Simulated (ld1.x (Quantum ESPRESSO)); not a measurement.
# Sm: generating and testing a PAW potential

Task: generate the file, and judge it by its errors in other configurations, its logarithmic derivatives, its ghosts and its cutoff.

The numbers are computed with ld1.x (Quantum ESPRESSO) 7.5 (LDA (PW92), scalar-relativistic, spin-unpolarised reference atom).

## (1) The design

Typed settings, in words:

| Quantity | Value |
| --- | --- |
| element | samarium (Sm, Z = 62) |
| type | PAW |
| frozen core | [Kr] 4d10 |
| valence charge | 16 |
| reference configuration | 4f6 5s2 5p6 5d0 6s2 6p0 |
| partial waves | 5s (bound): rcut 1.96, rcutus 2.12 bohr; 6s (bound): rcut 1.96, rcutus 2.12 bohr; 5p (bound): rcut 2.44, rcutus 3.16 bohr; 6p (bound, empty): rcut 2.44, rcutus 3.16 bohr; 5d (bound, empty): rcut 2.12, rcutus 2.78 bohr; 5d channel at 1.65 Ry: rcut 2.12, rcutus 2.78 bohr; 4f (bound): rcut 1.26, rcutus 1.68 bohr; 4f channel at 0.75 Ry: rcut 1.26, rcutus 1.68 bohr |
| local potential | all-electron potential smoothed inside 2.94 bohr (lloc = -2) |
| core correction | Bessel-smoothed model core inside 0.95 bohr |
| augmentation charge | BESSEL, radius 1.08 bohr |

## (2) Generating the potential

Sm.in

```
 &input
   title='Sm', zed=62., rel=1, dft='PW', iswitch=3,
   config='[Xe] 4f6 5d0 6s2 6p0',
   nld=4, rlderiv=3.45, eminld=-5.0, emaxld=5.0, deld=0.02
 /
 &inputp
   pseudotype=3, lpaw=.true., tm=.true., lloc=-2, rcloc=2.94,
   nlcc=.true., new_core_ps=.true., rcore=0.95,
   which_augfun='BESSEL', rmatch_augfun=1.08,
   file_pseudopw='Sm.UPF', file_wfcaegen='ae.wfc', file_wfcncgen='nc.wfc', file_beta='beta', file_chi='chi', file_wfcusgen='us.wfc'
 /
8
5S  1  0   2.00   0.00  1.96  2.12  0.0
6S  2  0   2.00   0.00  1.96  2.12  0.0
5P  2  1   6.00   0.00  2.44  3.16  0.0
6P  3  1   0.00   0.00  2.44  3.16  0.0
5D  3  2   0.00   0.00  2.12  2.78  0.0
5D  3  2   0.00   1.65  2.12  2.78  0.0
4F  4  3   6.00   0.00  1.26  1.68  0.0
4F  4  3   0.00   0.75  1.26  1.68  0.0
 &test
   configts(1)='4f6 5s2 5p6 5d0 6s2 6p0'
 /
```

Command:

```
$ ld1.x < Sm.in > Sm.out
```

What the program wrote to Sm.out (without the banner and most projector matrices):

```text
     Program LD1 v.7.5
     --------------------------- All-electron run ----------------------------

     Sm
     scalar relativistic calculation

     atomic number is 62.00
     dft =PW   lsd =0 sic =0 latt =0  beta=0.20 tr2=1.0E-14
     Exchange-correlation= PW
                           (   1   4   0   0   0   0   0)
     mesh =1259 r(mesh) =  99.27220 a.u. xmin = -7.00 dx = 0.01250
     1 Ry =  13.60569312 eV, c = 137.03599908

     n l     nl                  e(Ry)          e(Ha)          e(eV)
     1 0     1S 1( 2.00)     -3427.6027     -1713.8014    -46634.9109
     2 0     2S 1( 2.00)      -560.1818      -280.0909     -7621.6614
     2 1     2P 1( 6.00)      -499.9238      -249.9619     -6801.8101
     3 0     3S 1( 2.00)      -122.6938       -61.3469     -1669.3342
     3 1     3P 1( 6.00)      -103.8567       -51.9284     -1413.0428
     4 0     4S 1( 2.00)       -24.3427       -12.1714      -331.1996
     4 1     4P 1( 6.00)       -18.1484        -9.0742      -246.9209
     3 2     3D 1(10.00)       -78.2968       -39.1484     -1065.2823
     5 0     5S 1( 2.00)        -3.1893        -1.5947       -43.3931
     5 1     5P 1( 6.00)        -1.7142        -0.8571       -23.3234
     4 2     4D 1(10.00)        -9.4573        -4.7287      -128.6736
     4 3     4F 1( 6.00)        -0.1960        -0.0980        -2.6673
     5 2     5D 1( 0.00)        -0.1347        -0.0674        -1.8328
     6 0     6S 1( 2.00)        -0.2735        -0.1368        -3.7214
     6 1     6P 1( 0.00)        -0.0922        -0.0461        -1.2550

     final scf error:  6.2E-15 reached in  29 iterations

     Etot =  -20839.994721 Ry,  -10419.997361 Ha, -283542.572859 eV

     Ekin =   22272.829290 Ry,   11136.414645 Ha,  303037.280302 eV
     Encl =  -50748.692257 Ry,  -25374.346129 Ha, -690471.133245 eV
     Eh   =    8091.892247 Ry,    4045.946123 Ha,  110095.802692 eV
     Exc  =    -456.024001 Ry,    -228.012000 Ha,   -6204.522608 eV

     normalization and overlap integrals

     s(1S/1S) =  1.000000  <r> =   0.0228  <r2> =    0.0007  r(max) =   0.0144
     s(2S/2S) =  1.000000  <r> =   0.0971  <r2> =    0.0111  r(max) =   0.0819
     s(2P/2P) =  1.000000  <r> =   0.0855  <r2> =    0.0089  r(max) =   0.0662
     s(3S/3S) =  1.000000  <r> =   0.2552  <r2> =    0.0744  r(max) =   0.2341
     s(3P/3P) =  1.000000  <r> =   0.2535  <r2> =    0.0745  r(max) =   0.2283
     s(4S/4S) =  1.000000  <r> =   0.5794  <r2> =    0.3791  r(max) =   0.5408
     s(4P/4P) =  1.000000  <r> =   0.6136  <r2> =    0.4284  r(max) =   0.5615
     s(3D/3D) =  1.000000  <r> =   0.2311  <r2> =    0.0628  r(max) =   0.1869
     s(5S/5S) =  1.000000  <r> =   1.4085  <r2> =    2.2350  r(max) =   1.2654
     s(5P/5P) =  1.000000  <r> =   1.6629  <r2> =    3.1514  r(max) =   1.4339
     s(4D/4D) =  1.000000  <r> =   0.6710  <r2> =    0.5229  r(max) =   0.5903
     s(4F/4F) =  1.000001  <r> =   1.0180  <r2> =    1.4665  r(max) =   0.6129
     s(5D/5D) =  1.000000  <r> =   3.2915  <r2> =   13.5869  r(max) =   2.1932
     s(6S/6S) =  1.000000  <r> =   4.2610  <r2> =   20.6451  r(max) =   3.6160
     s(6P/6P) =  1.000000  <r> =   5.9583  <r2> =   40.7716  r(max) =   4.9425

     ------------------------ End of All-electron run ------------------------

     --------------------- Generating PAW atomic setup --------------------

      Generating local potential from pseudized AE potential:
      Matching radius rcloc =   2.9400
      Enforcing V''(0)=0 (lloc=-2)

      Local pseudo, rcloc= 2.924 Estimated cut-off energy=     3.82 Ry

      Computing core charge for nlcc:

       r > 0.96 : true rho core
      Core charge pseudized with two Bessel functions
      Integrated core pseudo-charge :  22.90
      Wfc-us  5S rcutus= 2.112  Estimated cut-off energy=    12.12 Ry
      Wfc-us  6S rcutus= 2.112  Estimated cut-off energy=    23.90 Ry
      Wfc-us  5P rcutus= 3.151  Estimated cut-off energy=     8.85 Ry
      Wfc-us  6P rcutus= 3.151  Estimated cut-off energy=    16.63 Ry
      Wfc-us  5D rcutus= 2.781  Estimated cut-off energy=    14.59 Ry
      Wfc-us  5D rcutus= 2.781  Estimated cut-off energy=    26.04 Ry
      Wfc-us  4F rcutus= 1.687  Estimated cut-off energy=    55.94 Ry
      Wfc-us  4F rcutus= 1.687  Estimated cut-off energy=    89.88 Ry

     Required augmentation: BESSEL   radius:    1.080000
     Suggested rho cutoff for augmentation: 130.33 Ry

     Estimated PAW energy = -589.389229 Ryd

     The PAW screened D coefficients
    -1.74319    -0.37391     0.00000     0.00000     0.00000     0.00000
     0.00000     0.00000
    -0.37391    -0.19647     0.00000     0.00000     0.00000     0.00000
     0.00000     0.00000
     0.00000     0.00000    -1.57512    -0.24260     0.00000     0.00000
     0.00000     0.00000
     0.00000     0.00000    -0.24260    -0.63952     0.00000     0.00000
     0.00000     0.00000
     0.00000     0.00000     0.00000     0.00000    -0.34014    -0.42402
     0.00000     0.00000
     0.00000     0.00000     0.00000     0.00000    -0.42402    -1.04053
     0.00000     0.00000
     0.00000     0.00000     0.00000     0.00000     0.00000     0.00000
    -2.79295    -1.88584
     0.00000     0.00000     0.00000     0.00000     0.00000     0.00000
    -1.88584    -2.30921

     The PAW descreened D coefficients (US)
    -4.30039    -1.42655     0.00000     0.00000     0.00000     0.00000
     0.00000     0.00000
    -1.42655    -0.61233     0.00000     0.00000     0.00000     0.00000
     0.00000     0.00000
     0.00000     0.00000     3.91407    -2.39721     0.00000     0.00000
     0.00000     0.00000
     0.00000     0.00000    -2.39721    -3.46026     0.00000     0.00000
     0.00000     0.00000
     0.00000     0.00000     0.00000     0.00000     0.03589    -0.80017
     0.00000     0.00000
     0.00000     0.00000     0.00000     0.00000    -0.80017    -2.48529
     0.00000     0.00000
     0.00000     0.00000     0.00000     0.00000     0.00000     0.00000
     2.00128     0.44558
     0.00000     0.00000     0.00000     0.00000     0.00000     0.00000
     0.44558    -1.21576

     ------------------- End of pseudopotential generation -------------------

     [... the all-electron block is printed once more ...]


     Computing logarithmic derivative in   3.46127
     Computing logarithmic derivative in   3.46127
     Computing the partial wave expansion
     R is outside the sphere for l=    0 j= 0.00
     R is outside the sphere for l=    0 j= 0.00
     R is outside the sphere for l=    1 j= 0.00
     R is outside the sphere for l=    1 j= 0.00
     R is outside the sphere for l=    2 j= 0.00
     R is outside the sphere for l=    2 j= 0.00
     R is outside the sphere for l=    3 j= 0.00
     R is outside the sphere for l=    3 j= 0.00

     ---------------------- Testing the pseudopotential ----------------------

     Sm
     scalar relativistic calculation

     atomic number is 62.00   valence charge is 16.00
     dft = SLA  PW   NOGX NOGC   lsd =0 sic =0 latt =0  beta=0.20 tr2=1.0E-14
     mesh =1259 r(mesh) =  99.27220 xmin = -7.00 dx = 0.01250

     n l     nl             e AE (Ry)        e PS (Ry)    De AE-PS (Ry)
     4 3     4F   1( 6.00)       -0.19604       -0.19605        0.00001
     1 0     5S   1( 2.00)       -3.18934       -3.18937        0.00004
     2 1     5P   1( 6.00)       -1.71424       -1.71424        0.00001
     3 2     5D   1( 0.00)       -0.13471       -0.13473        0.00002
     2 0     6S   1( 2.00)       -0.27352       -0.27354        0.00002
     3 1     6P   1( 0.00)       -0.09224       -0.09227        0.00003

     eps = 2.0E-15  iter = 17

     Etot =  -20839.994721 Ry,  -10419.997361 Ha, -283542.572859 eV
     Etotps =  -589.389233 Ry,    -294.694617 Ha,   -8019.049037 eV

     Ekin =     317.245995 Ry,     158.622998 Ha,    4316.351659 eV
     Encl =    -599.633276 Ry,    -299.816638 Ha,   -8158.426338 eV
     Ehrt =     149.022090 Ry,      74.511045 Ha,    2027.548827 eV
     Ecxc =    -456.024043 Ry,    -228.012021 Ha,   -6204.523185 eV
     (Ecc =     -72.710826 Ry,     -36.355413 Ha,    -989.281184 eV)

     ---------------------- End of pseudopotential test ----------------------
```

Run time: 1.6 s. Hardware: 1 thread of Neoverse-V2, shared host. This counts the later configuration tests of the new file too.

Partial waves on a coarse radial grid (AE all-electron, PS pseudo):

```csv
r (bohr),6s AE,6s PS,6p AE,6p PS
0.158,-0.0898,-0.1457,0.0654,0.0242
0.316,0.0454,-0.2740,-0.0260,0.0927
0.474,0.1537,-0.3705,-0.1069,0.1943
0.632,0.0391,-0.4261,-0.0548,0.3123
0.790,-0.1197,-0.4383,0.0421,0.4278
0.948,-0.2232,-0.4102,0.1239,0.5226
1.106,-0.2534,-0.3497,0.1716,0.5821
1.264,-0.2247,-0.2669,0.1857,0.5978
1.422,-0.1577,-0.1719,0.1735,0.5680
1.580,-0.0705,-0.0729,0.1429,0.4980
1.738,0.0238,0.0245,0.1006,0.3980
1.896,0.1167,0.1171,0.0520,0.2813
2.054,0.2028,0.2028,0.0007,0.1614
2.212,0.2795,0.2795,-0.0508,0.0496
2.370,0.3455,0.3455,-0.1006,-0.0466
2.528,0.4008,0.4008,-0.1477,-0.1240
2.686,0.4457,0.4457,-0.1916,-0.1840
2.844,0.4811,0.4811,-0.2318,-0.2305
3.002,0.5078,0.5078,-0.2682,-0.2682
3.160,0.5269,0.5269,-0.3009,-0.3009
3.318,0.5392,0.5392,-0.3298,-0.3298
3.476,0.5457,0.5457,-0.3552,-0.3552
3.634,0.5472,0.5472,-0.3772,-0.3772
3.792,0.5444,0.5444,-0.3960,-0.3960
3.950,0.5379,0.5379,-0.4117,-0.4117
4.108,0.5285,0.5285,-0.4246,-0.4246
```

## (3) Testing the new file in other configurations

Sm.test.in

```
 &input
   title='Sm', zed=62., rel=1, dft='PW', iswitch=2,
   config='[Xe] 4f6 5d0 6s2 6p0'
 /
 &test
   file_pseudo='Sm.UPF', nconf=10,
   configts(1)='4f6 5s2 5p6 5d0 6s2 6p0',
   configts(2)='4f6 5s2 5p6 5d0 6s1 6p0',
   configts(3)='4f6 5s2 5p6 5d0 6s0 6p0',
   configts(4)='4f5 5s2 5p6 5d0 6s0 6p0',
   configts(5)='4f6 5s2 5p6 5d0.5 6s1.5 6p0',
   configts(6)='4f6 5s1 5p6 5d0 6s2 6p0',
   configts(7)='4f6 5s2 5p6 5d0 6s0 6p2',
   configts(8)='4f6 5s2 5p6 5d0 6s1.5 6p0',
   configts(9)='4f6 5s2 5p6 5d0 6s2 6p0', lsdts(9)=1,
   configts(10)='4f6 5s2 5p6 5d0 6s1 6p0', lsdts(10)=1
 /
```

Command:

```
$ ld1.x < Sm.test.in > Sm.test.out
```

Sm.test.out, the pseudopotential blocks:

```text
     ---------------------- Testing the pseudopotential ----------------------

     Sm
     scalar relativistic calculation

     atomic number is 62.00   valence charge is 16.00
     dft =SLA  PW   NOGX NOGC   lsd =0 sic =0 latt =0  beta=0.20 tr2=1.0E-14
     mesh =1259 r(mesh) =  99.27220 xmin = -7.00 dx = 0.01250

     n l     nl             e AE (Ry)        e PS (Ry)    De AE-PS (Ry)
     4 3     4F   1( 6.00)       -0.19604       -0.19605        0.00001
     1 0     5S   1( 2.00)       -3.18934       -3.18937        0.00004
     2 1     5P   1( 6.00)       -1.71424       -1.71424        0.00001
     3 2     5D   1( 0.00)       -0.13471       -0.13473        0.00002
     2 0     6S   1( 2.00)       -0.27352       -0.27354        0.00002
     3 1     6P   1( 0.00)       -0.09224       -0.09227        0.00003

     eps = 1.8E-15  iter = 17

     Etot =  -20839.994721 Ry,  -10419.997360 Ha, -283542.572858 eV
     Etotps =  -589.389233 Ry,    -294.694617 Ha,   -8019.049039 eV

     Ekin =     317.245995 Ry,     158.622998 Ha,    4316.351654 eV
     Encl =    -599.633276 Ry,    -299.816638 Ha,   -8158.426337 eV
     Ehrt =     149.022090 Ry,      74.511045 Ha,    2027.548828 eV
     Ecxc =    -456.024043 Ry,    -228.012021 Ha,   -6204.523185 eV
     (Ecc =     -72.710826 Ry,     -36.355413 Ha,    -989.281184 eV)

     ---------------------- End of pseudopotential test ----------------------

     ---------------------- Testing the pseudopotential ----------------------

     Sm
     [...]
     n l     nl             e AE (Ry)        e PS (Ry)    De AE-PS (Ry)
     4 3     4F   1( 6.00)       -0.64991       -0.65114        0.00123
     1 0     5S   1( 2.00)       -3.64799       -3.64843        0.00045
     2 1     5P   1( 6.00)       -2.17118       -2.17285        0.00167
     3 2     5D   1( 0.00)       -0.54655       -0.54692        0.00037
     2 0     6S   1( 1.00)       -0.63774       -0.63775        0.00001
     3 1     6P   1( 0.00)       -0.40041       -0.39949       -0.00092

     eps = 5.6E-15  iter = 12

     Etot =  -20839.543001 Ry,  -10419.771500 Ha, -283536.426893 eV
     Etotps =  -588.937338 Ry,    -294.468669 Ha,   -8012.900685 eV
     dEtot_ae =       0.451720 Ry
     dEtot_ps =       0.451896 Ry,   Delta E=      -0.000176 Ry

     [...]
     ---------------------- End of pseudopotential test ----------------------

     ---------------------- Testing the pseudopotential ----------------------

     Sm
     [...]
     n l     nl             e AE (Ry)        e PS (Ry)    De AE-PS (Ry)
     4 3     4F   1( 6.00)       -1.17610       -1.17793        0.00183
     1 0     5S   1( 2.00)       -4.18038       -4.18147        0.00109
     2 1     5P   1( 6.00)       -2.69903       -2.70238        0.00335
     3 2     5D   1( 0.00)       -1.01256       -1.01357        0.00101
     2 0     6S   1( 0.00)       -1.01339       -1.01356        0.00017
     3 1     6P   1( 0.00)       -0.71104       -0.70831       -0.00272

     eps = 7.9E-15  iter = 23

     Etot =  -20838.713284 Ry,  -10419.356642 Ha, -283525.138017 eV
     Etotps =  -588.107273 Ry,    -294.053637 Ha,   -8001.607085 eV
     dEtot_ae =       1.281437 Ry
     dEtot_ps =       1.281960 Ry,   Delta E=      -0.000523 Ry

     [...]
     ---------------------- End of pseudopotential test ----------------------
```

7 tests gave no usable energy difference (4f5 5s2 5p6 5d0 6s0 6p0; 4f6 5s2 5p6 5d0.5 6s1.5 6p0; 4f6 5s1 5p6 5d0 6s2 6p0; 4f6 5s2 5p6 5d0 6s0 6p2; others); the test run stopped with "negative rho".

Energies count from the reference configuration 4f6 5s2 5p6 5d0 6s2 6p0; the error is all-electron less pseudo.

```csv
valence configuration,charge,ΔE all-electron (eV),error AE − PS (meV)
4f6 5s2 5p6 5d0 6s1 6p0,+1,6.146,-2.4
4f6 5s2 5p6 5d0 6s0 6p0,+2,17.435,-7.1
```

## (4) Logarithmic derivatives

Taken from the files of the generation run. The phase is arctan(r·u′/u) with u = r·R, unwrapped, with energies in Ry. A pole is an energy at which the radial function vanishes at the test radius. The pseudo phase is shifted by a multiple of π to meet the all-electron one at the reference energy. Levels narrower than the energy grid can be missing from the poles. The last column is the largest difference on the grid between −1 and +1 Ry.

| channel | radius (bohr) | reference (Ry) | poles AE | poles PS | window around the reference with phases within 0.05 rad (Ry) | largest difference near zero (rad) |
| --- | --- | --- | --- | --- | --- | --- |
| s | 3.46 | -0.27 | -3.17, 1.31 | -3.17, 1.31 | below 3.5 | 0.000 |
| p | 3.46 | -0.09 | -1.65, 2.29 | -1.65, 2.20 | below 3.6 | 0.009 |
| d | 3.46 | -0.13 | 0.34, 4.08 | 0.34, 4.05 | the whole range | 0.000 |
| f | 3.46 | -0.20 | -0.17, 2.50 | -0.17, 2.54 | below 3.7 | 0.000 |

Phases (rad) along the scan:

```csv
E (Ry),p AE,p PS,f AE,f PS
-5.00,1.434,1.434,1.447,1.447
-4.48,1.425,1.425,1.441,1.441
-3.96,1.414,1.414,1.433,1.433
-3.44,1.399,1.399,1.425,1.425
-2.92,1.379,1.378,1.414,1.414
-2.40,1.342,1.342,1.400,1.401
-1.88,1.140,1.139,1.383,1.383
-1.36,-1.759,-1.760,1.358,1.358
-0.84,-1.860,-1.861,1.319,1.319
-0.32,-2.013,-2.013,1.194,1.194
0.20,-2.531,-2.532,-1.937,-1.937
0.72,-4.032,-4.040,-2.259,-2.259
1.24,-4.495,-4.502,-3.714,-3.712
1.76,-4.636,-4.644,-4.479,-4.477
2.28,-4.712,-4.723,-4.665,-4.661
2.80,-4.769,-4.786,-4.766,-4.757
3.32,-4.828,-4.861,-4.867,-4.845
3.84,-4.913,-5.001,-5.071,-4.985
4.36,-5.109,-5.574,-6.352,-5.474
4.88,-6.139,-7.294,-7.533,-7.203
```

## (5) Plane-wave convergence, by spherical Bessel functions

This step uses the generator's waves and projectors in a separate script. Basis: spherical Bessel functions vanishing at 20 bohr, q² up to the cutoff; potential fixed at the reference.

All-electron valence levels (Ry): 5s -3.1893, 6s -0.2735, 5p -1.7142, 6p -0.0922, 5d -0.1347, 4f -0.1960. The lowest levels of each channel (Ry) by cutoff; the last column sums, over occupied levels, occupation times the distance from the level at 400 Ry. A positive value at high cutoff is not a bound level.

```csv
cutoff (Ry),s #1,s #2,p #1,p #2,d #1,f #1,Σ f·Δε (mRy)
8,-3.1714,-0.2625,-1.7137,-0.0707,-0.1277,0.0939,1801.0
12,-3.1886,-0.2706,-1.7141,-0.0892,-0.1344,0.0938,1747.8
21,-3.1892,-0.2735,-1.7142,-0.0921,-0.1347,0.0600,1537.0
30,-3.1893,-0.2736,-1.7142,-0.0922,-0.1348,-0.1432,317.5
45,-3.1894,-0.2736,-1.7143,-0.0922,-0.1348,-0.1944,10.2
50,-3.1894,-0.2736,-1.7143,-0.0922,-0.1348,-0.1952,5.3
55,-3.1894,-0.2736,-1.7143,-0.0922,-0.1348,-0.1952,4.9
80,-3.1894,-0.2736,-1.7143,-0.0922,-0.1348,-0.1960,0.6
100,-3.1894,-0.2736,-1.7143,-0.0922,-0.1348,-0.1960,0.4
400,-3.1894,-0.2736,-1.7143,-0.0922,-0.1348,-0.1961,0.0
```

The sum stays within 10 mRy from 50 Ry and within 1 mRy from 80 Ry. The sum leaves out empty levels, which can need more. Ghost test: no level below the all-electron spectrum of its channel (s, p, d, f tested).

## (6) Summary of results

```
                                                quantity                                                     value
               cutoffs for 10 and 1 mRy, occupied levels                                           50 Ry and 80 Ry
                                            bound ghosts                                                none found
                            largest test error (AE − PS)  -7.1 meV, for 4f6 5s2 5p6 5d0 6s0 6p0 (7 tests unsolved)
largest phase difference near zero energy, channels read                                                 0.009 rad
         lowest eigenvalue of the overlap (Bessel basis)                                                 0.078 (p)
```

The worst unpolarised test, 4f6 5s2 5p6 5d0 6s0 6p0, is off by 7.1 meV on 17.4 eV; by total energies transferability rates as good where solved. The test run broke off, so later configurations gave nothing; the verdict rests on few tests. By its cutoff, 50 Ry for the looser tolerance, it is of middling hardness. The slowest occupied level is 4f: taken alone it needs 50 Ry to come within 1 mRy, against 18 Ry for 6s. The Bessel-basis test finds no level below the valence levels. Near zero energy the phases of the channels with partial waves agree within 0.009 rad. All of this concerns the isolated atom, not yet a solid.
